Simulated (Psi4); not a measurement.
# GaNH4 (SMILES [H][Ga]([H])[NH2]): BP86/pcseg-2 (sweep point 10)

Aim: the vertical ionisation energy of GaNH4 at BP86/pcseg-2 (sweep point 10), from 2 runs. The job is set up through a Python script.

The results are computed with Psi4 1.11.

15 further runs of the same task are left out: 13 that didn't finish, 2 set aside as unsound or not needed.

**1. The structure to begin with**

The species is GaNH4 (6 atoms), meant as a singlet with charge 0. SMILES: `[H][Ga]([H])[NH2]`. Geometry: a GFN2-xTB relaxation, a rough one for these elements and not checked as a minimum.

Bond lengths: Ga1–N4 1.802 Å, Ga1–H2 1.547 Å, Ga1–H3 1.547 Å, N4–H5 1.013 Å, N4–H6 1.014 Å. Angles: Ga1–N4–H5 125.6°, Ga1–N4–H6 126.0°, H2–Ga1–N4 119.2°, H3–Ga1–N4 119.0°, H5–N4–H6 108.4°, H2–Ga1–H3 121.8°.

**2. A single-point energy at BP86/pcseg-2 (sweep point 10)**

File run.py:

```python
import psi4

psi4.set_memory('1600 MB')
psi4.set_num_threads(1)
psi4.set_output_file('psi4.out', False)

molecule = psi4.geometry("""
Ga     0.424050     0.733460     0.007650
H      1.890040     0.754090     0.501460
H     -0.291350     2.018260    -0.474150
N     -0.478200    -0.825800    -0.001250
H     -1.435720    -0.951110    -0.308080
H     -0.108820    -1.728900     0.274370
symmetry c1
""")

psi4.set_options(dict(basis='pcseg-2', puream=True, scf_type='pk', dft_radial_points=99, dft_spherical_points=590))

e, wfn = psi4.energy("bp86", molecule=molecule, return_wfn=True)
print(f'total energy {e:.8f} hartree = {e * 27.211386:.5f} eV')
```

Launch:

```
python run.py
```

psi4.out:

```text
Psi4 1.11 release

   => Loading Basis Set <=

    Name: PCSEG-2
    Role: ORBITAL
    Keyword: BASIS

         ---------------------------------------------------------
                                   SCF
                              RKS Reference
                        1 Threads,   1525 MiB Core
         ---------------------------------------------------------

  ==> Geometry <==

    Molecular point group: c1
    Full point group: C1

    Geometry (in Angstrom), charge = 0, multiplicity = 1:

       Center              X                  Y                   Z               Mass
    ------------   -----------------  -----------------  -----------------  -----------------
         GA           0.164319011264     0.284017742345     0.001861970818    68.925573500000
         H            1.630309011264     0.304647742345     0.495671970818     1.007825032230
         H           -0.551080988736     1.568817742345    -0.479938029182     1.007825032230
         N           -0.737930988736    -1.275242257655    -0.007038029182    14.003074004430
         H           -1.695450988736    -1.400552257655    -0.313868029182     1.007825032230
         H           -0.368550988736    -2.178342257655     0.268581970818     1.007825032230

  Running in c1 symmetry.

  Rotational constants: A =      3.34074  B =      0.34560  C =      0.31321 [cm^-1]
  Rotational constants: A = 100152.93031  B =  10360.90765  C =   9389.66401 [MHz]
  Nuclear repulsion =  108.906552615978484

  Charge       = 0
  Multiplicity = 1
  Electrons    = 42
  Nalpha       = 21
  Nbeta        = 21

  ==> Algorithm <==

  SCF Algorithm Type is PK.
  DIIS enabled.
  MOM disabled.
  Fractional occupation disabled.
  Guess Type is SAD.
  Energy threshold   = 1.00e-06
  Density threshold  = 1.00e-06
  Integral threshold = 1.00e-12

  ==> Primary Basis <==

  Basis Set: PCSEG-2
    Blend: PCSEG-2
    Number of shells: 49
    Number of basis functions: 129
    Number of Cartesian functions: 144
    Spherical Harmonics?: true
    Max angular momentum: 3

  ==> DFT Potential <==

   => LibXC <=

    Version 7.1.2

   => Composite Functional: BP86 <=

    BP86 GGA Exchange-Correlation Functional

    Deriv               =              1
    GGA                 =           TRUE
    Meta                =          FALSE

    Exchange Hybrid     =          FALSE
    MP2 Hybrid          =          FALSE

   => Exchange Functionals <=

    1.0000     XC_GGA_X_B88

   => Correlation Functionals <=

    1.0000     XC_GGA_C_P86

   => LibXC Density Thresholds  <==

    XC_GGA_C_P86:  1.00E-15
    XC_GGA_X_B88:  1.00E-15

   => Molecular Quadrature <=

    Radial Scheme          =       TREUTLER
    Pruning Scheme         =           NONE
    Nuclear Scheme         =       TREUTLER

    Blocking Scheme        =         OCTREE
    BS radius alpha        =              1
    Pruning alpha          =              1
    Radial Points          =             99
    Spherical Points       =            590
    Total Points           =         336578
    Total Blocks           =           2416
    Max Points             =            256
    Max Functions          =            129
    Weights Tolerance      =       1.00E-15

  ==> Integral Setup <==

  Using in-core PK algorithm.
   Calculation information:
      Number of atoms:                   6
      Number of AO shells:              49
      Number of primitives:            100
      Number of atomic orbitals:       144
      Number of basis functions:       129

      Integral cutoff                 1.00e-12
      Number of threads:                 1

  Performing in-core PK
  Using 70316610 doubles for integral storage.
  We computed 710172 shell quartets total.
  Whereas there are 750925 unique shell quartets.

  ==> DiskJK: Disk-Based J/K Matrices <==

    J tasked:                  Yes
    K tasked:                   No
    wK tasked:                  No
    Memory [MiB]:             1029
    Schwarz Cutoff:          1E-12

  Cached 11.1% of DFT collocation blocks in 0.105 [GiB].

  Minimum eigenvalue in the overlap matrix is 1.7772648653E-03.
  Reciprocal condition number of the overlap matrix is 2.6701647274E-04.
    Using symmetric orthogonalization.

  ==> Pre-Iterations <==

  SCF Guess: Superposition of Atomic Densities via on-the-fly atomic UHF (no occupation information).

   -------------------------
    Irrep   Nso     Nmo
   -------------------------
     A        129     129
   -------------------------
    Total     129     129
   -------------------------

  ==> Iterations <==

                        Total Energy        Delta E     RMS |[F,P]|

   @RKS iter SAD: -1979.10352459781234   -1.97910e+03   0.00000e+00
   @RKS iter   1: -1980.62290995482863   -1.51939e+00   1.80389e-02 DIIS/ADIIS
   @RKS iter   2: -1926.41376983829741    5.42091e+01   7.21291e-02 DIIS/ADIIS
   @RKS iter   3: -1981.13522673043281   -5.47215e+01   1.28831e-02 DIIS/ADIIS
   @RKS iter   4: -1981.89109755160575   -7.55871e-01   7.91461e-03 DIIS/ADIIS
   @RKS iter   5: -1982.34554630817070   -4.54449e-01   1.20204e-03 DIIS/ADIIS
   @RKS iter   6: -1982.35656176818657   -1.10155e-02   3.50447e-04 DIIS/ADIIS
   @RKS iter   7: -1982.35813803196697   -1.57626e-03   4.74378e-05 DIIS
   @RKS iter   8: -1982.35815503973254   -1.70078e-05   1.24198e-05 DIIS
   @RKS iter   9: -1982.35815650505879   -1.46533e-06   1.35331e-06 DIIS
   @RKS iter  10: -1982.35815652928773   -2.42289e-08   3.93763e-07 DIIS
  Energy and wave function converged.

  ==> Post-Iterations <==

   Electrons on quadrature grid:
      Ntotal   =   42.0000000473 ; deviation = 4.734e-08

    Orbital Energies [Eh]
    ---------------------

    Doubly Occupied:

       1A   -370.932570     2A    -45.266176     3A    -40.104157
       4A    -40.100195     5A    -40.099731     6A    -13.988805
       7A     -5.248490     8A     -3.582215     9A     -3.571558
      10A     -3.571258    11A     -0.773941    12A     -0.718760
      13A     -0.715056    14A     -0.714589    15A     -0.712950
      16A     -0.701002    17A     -0.431119    18A     -0.425839
      19A     -0.313542    20A     -0.265186    21A     -0.231893

    Virtual:

      22A     -0.059787    23A     -0.013931    24A      0.020765
      25A      0.051058    26A      0.056756    27A      0.085606
      28A      0.107102    29A      0.110772    30A      0.115415
      31A      0.148269    32A      0.167701    33A      0.217820
      34A      0.224009    35A      0.253911    36A      0.310157
      37A      0.318136    38A      0.339924    39A      0.347886
      40A      0.358703    41A      0.373470    42A      0.409491
      43A      0.446501    44A      0.456718    45A      0.653542
      46A      0.736565    47A      0.747960    48A      0.774543
      49A      0.803021    50A      0.812458    51A      0.844371
      52A      0.846692    53A      0.865733    54A      0.916369
      55A      0.926533    56A      0.973576    57A      0.981736
      58A      1.014909    59A      1.049410    60A      1.069115
      61A      1.112283    62A      1.118070    63A      1.175892
      64A      1.189509    65A      1.207727    66A      1.283911
      67A      1.314155    68A      1.317781    69A      1.485761
      70A      1.508972    71A      1.594640    72A      1.614443
      73A      1.615735    74A      1.667855    75A      1.675992
      76A      1.795558    77A      1.849667    78A      1.893493
      79A      1.946556    80A      2.042037    81A      2.166069
      82A      2.764225    83A      2.907158    84A      3.134304
      85A      3.240612    86A      3.346805    87A      3.530343
      88A      3.542397    89A      3.651659    90A      3.664563
      91A      3.751730    92A      3.805984    93A      3.815567
      94A      3.824772    95A      3.894674    96A      3.931110
      97A      3.989596    98A      4.038360    99A      4.051522
     100A      4.104415   101A      4.105495   102A      4.188628
     103A      4.202692   104A      4.338408   105A      4.354093
     106A      4.355425   107A      4.392851   108A      4.463965
     109A      4.465247   110A      4.487540   111A      4.563994
     112A      4.655727   113A      4.701888   114A      4.767772
     115A      4.824866   116A      4.917443   117A      5.039871
     118A      5.070485   119A      5.173377   120A      5.360784
     121A      5.483134   122A      5.577677   123A      5.628963
     124A      5.828568   125A      6.042219   126A      6.123848
     127A      6.278898   128A      6.520567   129A      6.604659

    Final Occupation by Irrep:
              A
    DOCC [    21 ]
    NA   [    21 ]
    NB   [    21 ]

  @RKS Final Energy: -1982.35815652928773

   => Energetics <=

    Nuclear Repulsion Energy =            108.9065526159784838
    One-Electron Energy =               -2978.7334895936637622
    Two-Electron Energy =                 971.2130978816593370
    DFT Exchange-Correlation Energy =     -83.7443174332619122
    Empirical Dispersion Energy =           0.0000000000000000
    VV10 Nonlocal Energy =                  0.0000000000000000
    Total Energy =                      -1982.3581565292877258

Computation Completed

Properties will be evaluated at   0.000000,   0.000000,   0.000000 [a0]

Properties computed using the SCF density matrix

 Multipole Moments:

 ------------------------------------------------------------------------------------
     Multipole            Electronic (a.u.)      Nuclear  (a.u.)        Total (a.u.)
 ------------------------------------------------------------------------------------

 L = 1.  Multiply by 2.5417464519 to convert [e a0] to [Debye]
 Dipole X            :          1.7544325           -1.9963096           -0.2418771
 Dipole Y            :          3.0253222           -3.4536159           -0.4282937
 Dipole Z            :          0.0239708           -0.0398680           -0.0158972
 Magnitude           :                                                    0.4921308

 ------------------------------------------------------------------------------------

	total time  =         13 seconds =       0.22 minutes
```

Standard output:

```text
total energy -1982.35815653 hartree = -53942.71299 eV
```

Wall time 14 s (1 thread of Intel Xeon 6975P-C (Granite Rapids), shared host); peak memory 0.95 GiB.

(Continued in part 2 of 2.)
